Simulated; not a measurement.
# NaB3: one candidate structure, part 4 of 4

Where does NaB3 go from the start given, Ni3Sb type (Pmmn, No. 59)?

DFT PBE, scalar-relativistic, plane waves, PAW.

## (7) Relaxation repeated

The input, input.yaml:

```yaml
crystal:
  lattice:
    - [2.9633157718, 0.0, 0.0]
    - [0.0, 4.9086175454, 0.0]
    - [0.0, 0.0, 5.7436061592]
  atoms:
    - { symbol: Na, position: [0.0, 0.0, 0.5880523579] }
    - { symbol: Na, position: [0.5, 0.5, 0.4119476421] }
    - { symbol: B, position: [0.0, 0.1656475998, 0.1052314535] }
    - { symbol: B, position: [0.0, 0.8343524002, 0.1052314535] }
    - { symbol: B, position: [0.5, 0.6656475998, 0.8947685465] }
    - { symbol: B, position: [0.5, 0.3343524002, 0.8947685465] }
    - { symbol: B, position: [0.5, 0.0, 0.9669602894] }
    - { symbol: B, position: [0.0, 0.5, 0.0330397106] }
basis:
  ecutwfc: 420
kpoints:
  mp_grid: { grid: [12, 8, 8] }
hamiltonian:
  xc: pbe
scf:
  occupations: { method: gaussian, width: 0.1 }
output:
  forces: true
  stress: true
  eigenvalues: true
relax:
  adjacent_minimum: "off"
  f_tol: 0.01
  max_steps: 80
  cell: { stress_tol: 0.05 }
```

Launch:

```sh
$ dft run input.yaml --threads 1 --pin off --max-ram 2560MiB --backend cpu --events-out ev --progress --plain --runs-dir out
```

What it wrote:

```text
Warning: RAYON_NUM_THREADS=1 ignored (pool sized by the plan → 1); use --threads N
Engine: dft, x86_64-unknown-linux-gnu
Pseudopotentials: kind: paw
Pseudopotential: Na, paw, valence charge 9, recommended cutoff 420 eV (normal), Na.paw
Pseudopotential: B, paw, valence charge 3, recommended cutoff 420 eV (normal), B.paw
Functional definition: PBE
  parameter kappa = 0.804
  parameter beta = 0.06672455060314922
  exchange = pbe_x(kappa = kappa, mu = beta*pi^2/3)
  correlation = pbe_c(beta = beta)
Crystal: 8 atoms, lattice volume = 83.545 Å³
Basis set: ecut = 420 eV, 1643 PW (Γ), exchange–correlation on 40×72×80 points (8 copies of the dense FFT grid, shifted against one another)
Bands: 26, of which v1, the nominal top of the filled ones, is band 18 counted from 1 (17 counted from 0)
Symmetry: 8 space group operations
Space group: Pmmn (ITA 59), of the structure as read, at distance tolerance 4.4e-5 Å
k-points: 175 of 768
Non-local potential: Na, projectors of the file, l = 0: 3, l = 1: 2, l = 2: 1
Non-local potential: B, projectors of the file, l = 0: 2, l = 1: 2, l = 2: 1
PAW form: soft (Blöchl's): semilocal exchange-correlation on the pseudo side does not see the compensation charge
PAW one-centre angular grid: Na, 110 points (default); XC on 64 Gauss nodes
PAW one-centre angular grid: B, 110 points (default); XC on 64 Gauss nodes
Initial density: superposition of atomic densities (neutral atoms: chi_scale 0, normalization atom), corrected by the library's trained network
Initial wavefunctions: pseudopotential atomic-orbital guess
Functional: x = pbe(κ = 0.804, μ = 0.2195149727645171), c = pbe(β = 0.06672455060314922)
SCF iter   1: F=—  HF=-3906.339810 eV  |F-HF|=—  |Δ(HF+E_count)|=         —  Δρ=9.79e-3  dr2=1.87e-1  ethr=1.77e-3  ⟨swp⟩=6.0  Hψ=21455  notcnv=0  defer=11
preconditioner: auto → Kerker (q_TF=auto, 2.371 Å⁻¹)  [metal: Δε(μ)=0.021 eV  Ē_g=10.648 eV  σ=0.100 eV  W_gap=0.12  n_scr=12 (ndim 8)  ℏωp=18.2 eV  f_vac=0.000  D(μ)=1.21/eV (n_scr^D=4)]
SCF iter   2: F=—  HF=-3906.308410 eV  |F-HF|=—  |Δ(HF+E_count)|=   3.14e-2  Δρ=6.08e-3  dr2=8.34e-2  ethr=5.19e-4  ⟨swp⟩=1.0  Hψ=5950  notcnv=0  defer=28
SCF iter   3: F=—  HF=-3906.283580 eV  |F-HF|=—  |Δ(HF+E_count)|=   2.48e-2  Δρ=9.58e-4  dr2=1.54e-3  ethr=2.32e-4  ⟨swp⟩=2.0  Hψ=6385  notcnv=0  defer=28
SCF iter   4: F=—  HF=-3906.283183 eV  |F-HF|=—  |Δ(HF+E_count)|=   3.98e-4  Δρ=4.47e-4  dr2=2.61e-4  ethr=4.29e-6  ⟨swp⟩=2.2  Hψ=7028  notcnv=0  defer=36
SCF iter   5: F=—  HF=-3906.283095 eV  |F-HF|=—  |Δ(HF+E_count)|=   8.79e-5  Δρ=1.09e-4  dr2=1.72e-5  ethr=7.24e-7  ⟨swp⟩=2.9  Hψ=7231  notcnv=0  defer=36
SCF iter   6: F=—  HF=-3906.283079 eV  |F-HF|=—  |Δ(HF+E_count)|=   1.54e-5  Δρ=3.39e-5  dr2=1.33e-6  ethr=4.77e-8  ⟨swp⟩=2.6  Hψ=6012  notcnv=0  defer=315
SCF iter   7: F=-3906.283080 eV  HF=-3906.283080 eV  |F-HF|=4.15e-8  |Δ(HF+E_count)|=   2.78e-7  Δρ=8.45e-6  dr2=6.88e-8  ethr=2.78e-10  ⟨swp⟩=8.3  Hψ=24381  notcnv=0
SCF 1 converged in 7 iterations: F = -3906.283080 eV  dr2 = 6.88e-8
relax step   1: F+E_penalty+E_count = -3906.28307967 eV  Δ(F+E_penalty+E_count) = +0.000e0 eV  max|allowed force component| = 4.354e-3 eV/Å  Δτ_max = 0.0000 Å  P = +0.007 GPa  Ω = 83.545 Å³  (7 SCF iters, dr2 threshold 1.00e-7 eV, accepted)
Crystal: 8 atoms, lattice volume = 83.447 Å³
Basis set: ecut = 420 eV, 1639 PW (Γ), exchange–correlation on 40×72×80 points (8 copies of the dense FFT grid, shifted against one another)
Initial density: handed on by an earlier stage of this run
Initial wavefunctions: those handed on with the density
iter 1 solved again at ethr=5.13e-8 eV; its pass at ethr=3.10e-3 eV (dr2=1.85e-5 eV) is discarded
SCF iter   1: F=—  HF=-3906.283249 eV  |F-HF|=—  |Δ(HF+E_count)|=         —  Δρ=1.48e-4  dr2=1.79e-5  ethr=5.13e-8  ⟨swp⟩=2.8  Hψ=23017  notcnv=0
preconditioner: auto → Kerker (q_TF=auto, 2.372 Å⁻¹)  [metal: Δε(μ)=0.029 eV  Ē_g=10.757 eV  σ=0.100 eV  W_gap=0.16  n_scr=12 (ndim 8)  ℏωp=18.2 eV  f_vac=0.000  D(μ)=1.25/eV (n_scr^D=4)]
SCF iter   2: F=—  HF=-3906.283239 eV  |F-HF|=—  |Δ(HF+E_count)|=   1.03e-5  Δρ=8.73e-5  dr2=7.32e-6  ethr=4.97e-8  ⟨swp⟩=1.1  Hψ=4569  notcnv=0
SCF iter   3: F=—  HF=-3906.283238 eV  |F-HF|=—  |Δ(HF+E_count)|=   1.30e-6  Δρ=1.61e-5  dr2=6.12e-7  ethr=2.03e-8  ⟨swp⟩=2.0  Hψ=5044  notcnv=0
SCF iter   4: F=—  HF=-3906.283238 eV  |F-HF|=—  |Δ(HF+E_count)|=   4.64e-8  Δρ=6.87e-6  dr2=9.58e-8  ethr=1.70e-9  ⟨swp⟩=2.0  Hψ=5023  notcnv=0
SCF iter   5: F=-3906.283238 eV  HF=-3906.283238 eV  |F-HF|=1.05e-9  |Δ(HF+E_count)|=   9.47e-9  Δρ=1.71e-6  dr2=2.81e-9  ethr=8.41e-11  ⟨swp⟩=5.1  Hψ=15832  notcnv=0
SCF 2 converged in 5 iterations: F = -3906.283238 eV  dr2 = 2.81e-9
relax step   2: F+E_penalty+E_count = -3906.28323783 eV  Δ(F+E_penalty+E_count) = -1.582e-4 eV  max|allowed force component| = 1.737e-3 eV/Å  Δτ_max = 0.0014 Å  P = +0.029 GPa  Ω = 83.447 Å³  energy of the carried Pulay correction = +1.070e-4 eV  (5 SCF iters, dr2 threshold 3.03e-8 eV, accepted)
Crystal: 8 atoms, lattice volume = 83.454 Å³
iter 1 solved again at ethr=2.80e-9 eV; its pass at ethr=3.10e-3 eV (dr2=1.01e-6 eV) is discarded
SCF iter   1: F=—  HF=-3906.283238 eV  |F-HF|=—  |Δ(HF+E_count)|=         —  Δρ=2.74e-5  dr2=1.05e-6  ethr=2.80e-9  ⟨swp⟩=2.9  Hψ=22545  notcnv=0
preconditioner: auto → Kerker (q_TF=auto, 2.372 Å⁻¹)  [metal: Δε(μ)=0.029 eV  Ē_g=10.755 eV  σ=0.100 eV  W_gap=0.16  n_scr=12 (ndim 8)  ℏωp=18.2 eV  f_vac=0.000  D(μ)=1.26/eV (n_scr^D=4)]
SCF iter   2: F=—  HF=-3906.283230 eV  |F-HF|=—  |Δ(HF+E_count)|=   8.22e-6  Δρ=1.56e-5  dr2=3.97e-7  ethr=2.80e-9  ⟨swp⟩=2.0  Hψ=6905  notcnv=0
SCF iter   3: F=—  HF=-3906.283230 eV  |F-HF|=—  |Δ(HF+E_count)|=   1.10e-7  Δρ=2.41e-6  dr2=1.33e-8  ethr=1.10e-9  ⟨swp⟩=2.4  Hψ=5656  notcnv=0
SCF iter   4: F=-3906.283230 eV  HF=-3906.283230 eV  |F-HF|=1.33e-9  |Δ(HF+E_count)|=   1.28e-9  Δρ=1.13e-6  dr2=2.05e-9  ethr=2.66e-11  ⟨swp⟩=4.2  Hψ=13054  notcnv=0
SCF 3 converged in 4 iterations: F = -3906.283230 eV  dr2 = 2.05e-9
relax step   3: F+E_penalty+E_count = -3906.28322987 eV  Δ(F+E_penalty+E_count) = +7.965e-6 eV  max|allowed force component| = 4.493e-4 eV/Å  Δτ_max = 0.0002 Å  P = +0.006 GPa  Ω = 83.454 Å³  energy of the carried Pulay correction = +9.691e-5 eV  (4 SCF iters, dr2 threshold 9.59e-9 eV, accepted)
Initial wavefunctions: pseudopotential atomic-orbital guess (no wavefunctions were taken with the density)
iter 1 solved again at ethr=6.45e-8 eV; its pass at ethr=3.10e-3 eV (dr2=2.32e-5 eV) is discarded
SCF iter   1: F=—  HF=-3906.283137 eV  |F-HF|=—  |Δ(HF+E_count)|=         —  Δρ=4.85e-6  dr2=7.86e-9  ethr=6.45e-8  ⟨swp⟩=3.8  Hψ=34014  notcnv=0
SCF iter   2: F=—  HF=-3906.283129 eV  |F-HF|=—  |Δ(HF+E_count)|=   7.95e-6  Δρ=2.40e-6  dr2=1.69e-9  ethr=2.18e-11  ⟨swp⟩=3.2  Hψ=9490  notcnv=0
SCF iter   3: F=—  HF=-3906.283129 eV  |F-HF|=—  |Δ(HF+E_count)|=   4.37e-9  Δρ=1.08e-6  dr2=6.11e-10  ethr=4.70e-12  ⟨swp⟩=2.9  Hψ=7710  notcnv=0
SCF iter   4: F=-3906.283129 eV  HF=-3906.283129 eV  |F-HF|=3.50e-11  |Δ(HF+E_count)|=  9.48e-10  Δρ=1.80e-7  dr2=7.26e-11  ethr=1.00e-12  ⟨swp⟩=4.1  Hψ=19270  notcnv=0
SCF 4 converged in 4 iterations: F = -3906.283129 eV  dr2 = 7.26e-11
relax step   4: F+E_penalty+E_count = -3906.28312927 eV  Δ(F+E_penalty+E_count) = +1.006e-4 eV  max|allowed force component| = 4.517e-4 eV/Å  Δτ_max = 0.0000 Å  P = +0.005 GPa  Ω = 83.454 Å³  stress off target by 1.01e-2 GPa  SCF on the basis re-selected at this cell (its energy is not comparable with the rows above)  (4 SCF iters)
basis re-selected at this cell: Δ(F+E_penalty+E_count) = +1.006e-4 eV, ΔP = -0.001 GPa vs the last step (what re-selecting the basis moved, of the pressure what is left beyond the Pulay correction that the steps carried, after the strain that the cell walked since its last selection, with what the two solves' SCF thresholds leave and, on support functions, any second-order correction that the steps lacked; it is no measure of the basis error at this ecutwfc). This SCF's stress stands 1.01e-2 GPa from its target on what of the cell is left free (relax.cell.stress_tol is 5.00e-2 GPa) and its largest allowed force component is 4.52e-4 eV/Å (relax.f_tol is 1.00e-2 eV/Å): within both
SCF converged after 4 iterations
Free energy (F): -3906.283129 eV
Harris-Foulkes:  -3906.283129 eV  (|F-HF|=3.50e-11)
Internal energy: -3906.276852 eV  (E = F + TS)
E sigma→0 (E₀):  -3906.279991 eV
Entropy (-TS):   -0.006277 eV (-0.785 meV/atom)
Fermi energy:    8.179017 eV
--- Per-component energies (eV) ---
  E_band       = -363.387093
  E_kinetic    = 535.835203
  E_local      = -2643.450648  (includes V_loc(G=0)·N_el)
  E_nonlocal   = 298.690931
  E_hartree    = 935.043088
  E_xc         = -271.166189
  E_vxc        = -329.616958  (∫ρ·V_xc dr)
  E_paw        = -997.527209  (= ΣΔE_a)
  E_vpaw       = -94.931582  (= ΣTr[D̂ρ^β])
  E_aug_tail   = -0.000100  (compensation charges beyond the density's cutoff)
  E_ewald      = -1763.701929
  E_smearing   = -0.006277  (= −TS)
  E_closure    = -0.000000  (closes the sum)
  Σ components = -3906.283129   (vs F -3906.283129, Δ=0.00e0)
--- Forces (eV/Å), atoms counted from 1 ---
  atom   1  Na    -0.00000000     0.00000000    -0.00020093
  atom   2  Na     0.00000000    -0.00000000     0.00020093
  atom   3  B      0.00000000     0.00012732     0.00045173
  atom   4  B      0.00000000    -0.00012732     0.00045173
  atom   5  B     -0.00000000     0.00012732    -0.00045173
  atom   6  B     -0.00000000    -0.00012732    -0.00045173
  atom   7  B     -0.00000000     0.00000000    -0.00009159
  atom   8  B      0.00000000    -0.00000000     0.00009159
  max |Σ_I F_I| component: 0.00e0 eV/Å
--- Stress (GPa, compression-positive) ---
        0.010059       0.000000      -0.000000
        0.000000       0.003557       0.000000
       -0.000000       0.000000       0.000285
  P = ⅓ Tr σ = 0.0046 GPa (0.046 kbar)
--- Band table (eV; the first three rows and the last of 175) ---
  k-point 0: bands = ["-45.1484", "-45.1285", "-17.1848", "-17.0336", "-17.0313", "-17.0292", "-17.0145", "-16.9929", "-7.6936", "-3.4793", "-3.1997", "0.1212", "2.6504", "2.7783", "3.8462", "4.8290", "7.4930", "8.7481", "9.0284", "9.3985", "9.4728", "10.8113", "10.9931", "11.3644", "14.1106", "14.5657"]
  k-point 1: bands = ["-45.1484", "-45.1285", "-17.1847", "-17.0336", "-17.0319", "-17.0289", "-17.0146", "-16.9929", "-7.6880", "-3.4772", "-3.1994", "0.0363", "2.6504", "2.7782", "4.0401", "4.7988", "7.4923", "8.6935", "9.2081", "9.3998", "9.4212", "10.5677", "10.8778", "11.4739", "14.1027", "14.6832"]
  k-point 2: bands = ["-45.1484", "-45.1285", "-17.1846", "-17.0335", "-17.0330", "-17.0285", "-17.0146", "-16.9929", "-7.6743", "-3.4722", "-3.1985", "-0.1460", "2.6330", "2.7778", "4.5612", "4.7292", "7.4907", "8.6415", "9.0615", "9.4031", "9.5859", "10.1418", "10.7654", "11.7424", "14.0840", "14.7393"]
  k-point 174: bands = ["-45.1250", "-45.1250", "-17.2141", "-17.2141", "-17.0507", "-17.0507", "-17.0051", "-17.0051", "-3.5504", "-3.5504", "-3.0652", "-3.0652", "2.1753", "2.1753", "3.7675", "3.7675", "4.6459", "4.6459", "10.9935", "10.9935", "11.9823", "11.9823", "12.6101", "12.6101", "12.7406", "12.7406"]
--- Relaxed structure (3 steps of the walk, 3 accepted, 1 SCFs on fresh bases) ---
  F+E_penalty+E_count = -3906.28312927 eV   max|allowed force component| = 4.517e-4 eV/Å   (the final SCF, on the basis selected at the relaxed cell)
  cell:  # Å, volume = 83.4542 Å³
    - [2.9635616024053717, -1.63187856398128e-35, 7.833017107110144e-34]
    - [-2.7031434946451923e-35, 4.909738263854882, -1.081257397858077e-33]
    - [1.0121491996601892e-33, -1.2651864995752363e-33, 5.735560645296714]
  atoms:
    - { symbol: Na, position: [1.1779871917198646e-34, 8.628019390592755e-23, 0.5877835142194252] }
    - { symbol: Na, position: [0.49999999999999994, 0.5, 0.4122164857805747] }
    - { symbol: B, position: [-3.6558223191306143e-35, 0.16564259914034532, 0.10538274363151065] }
    - { symbol: B, position: [-3.6558223191306143e-35, 0.8343574008596547, 0.10538274363151065] }
    - { symbol: B, position: [0.49999999999999994, 0.6656425991403454, 0.8946172563684893] }
    - { symbol: B, position: [0.49999999999999994, 0.33435740085965465, 0.8946172563684893] }
    - { symbol: B, position: [0.49999999999999994, 8.628019390592755e-23, 0.9669181033585006] }
    - { symbol: B, position: [-2.843417359323811e-35, 0.5, 0.033081896641499374] }
```

It took 1.9 min on 1 thread of Intel Xeon Platinum 8259CL at 2.50GHz (Skylake/Cascade Lake), shared host; peak memory 0.61 GiB.

Step by step:

```csv
step,energy from step 1 (eV/cell),largest force component (eV/Å),pressure (GPa),volume (Å³)
1,0.0000,0.0044,0.01,83.55
2,-0.0002,0.0017,0.03,83.45
3,-0.0001,0.0004,0.01,83.45
4,0.0000,0.0005,0.00,83.45
```

Step 1 is the start. Step 4 repeats the geometry before it on a plane-wave basis chosen anew for that cell, so its energy need not be comparable with the rows above.

|  | before | after | change |
| --- | --- | --- | --- |
| a (Å) | 2.963 | 2.964 | 0.0 % |
| b (Å) | 4.909 | 4.910 | 0.0 % |
| c (Å) | 5.744 | 5.736 | -0.1 % |
| volume (Å³/atom) | 10.44 | 10.43 | -0.1 % |
| shortest distance (Å) | 1.626 | 1.627 | 0.0 % |
| space group (0.01 Å) | Pmmn | Pmmn | same |

Forces and stress were held to the start's 8 operations: a distortion of lower symmetry was not tested.

## (8) Results

This closing draws on all 4 parts. Changes of volume or cell count from the first structure of part 1.

Formation energies count from the elements, computed with the same settings in runs not shown here.

| quantity | value |
| --- | --- |
| cell | a = 2.964 Å, b = 4.910 Å, c = 5.736 Å, α = 90.00°, β = 90.00°, γ = 90.00° |
| space group | Pmmn (No. 59) |
| volume | 10.43 Å³/atom |
| gap on the mesh | none (metal) |
| formation energy from the elements | +0.255 eV/atom |

**Reading.** The space group stayed Pmmn, and from the first guess the volume went from 9.52 to 10.43 Å³/atom. The formation energy of +0.25 eV/atom is positive, so the elements lie lower than this structure; another structure of the compound can lie lower.
